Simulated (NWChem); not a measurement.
# trans-dichloroethylene (C₂H₂Cl₂); SMILES Cl/C=C/Cl

All runs: NWChem. Medium grid unless said otherwise, to which SCAN and Minnesota functionals are sensitive. The geometry was optimised at PBE0/def2-SVP. B3LYP is NWChem's, with the RPA form of VWN correlation. Total energies of different functionals are on different scales.

```
level                                   energy (Ha)  highest occupied level (eV)  orbital gap (eV)  relative time
--------------------------------------  -----------  ---------------------------  ----------------  -------------
LDA (Slater exchange, VWN5)/def2-TZVPD    -994.1715                        -6.38              4.42              1
PBE/def2-TZVPD                            -997.3717                        -6.23              4.49              1
BLYP/def2-TZVPD                           -997.8095                        -6.07              4.46              2
TPSS/def2-TZVPD                           -997.9025                        -6.27              4.71              1
r2SCAN/def2-TZVPD                         -997.7364                        -6.44              4.89              2
B3LYP/def2-TZVPD                          -997.8759                        -7.16              6.15              1
PBE0/def2-TZVPD                           -997.4481                        -7.38              6.60              2
M06-2X/def2-TZVPD                         -997.7791                        -8.56              8.67              2
CAM-B3LYP/def2-TZVPD                      -997.8264                        -8.68              9.00             20
Hartree-Fock/def2-TZVPD                   -995.9204                        -9.94             11.65              1
```

Times are rough ratios from one shared machine.
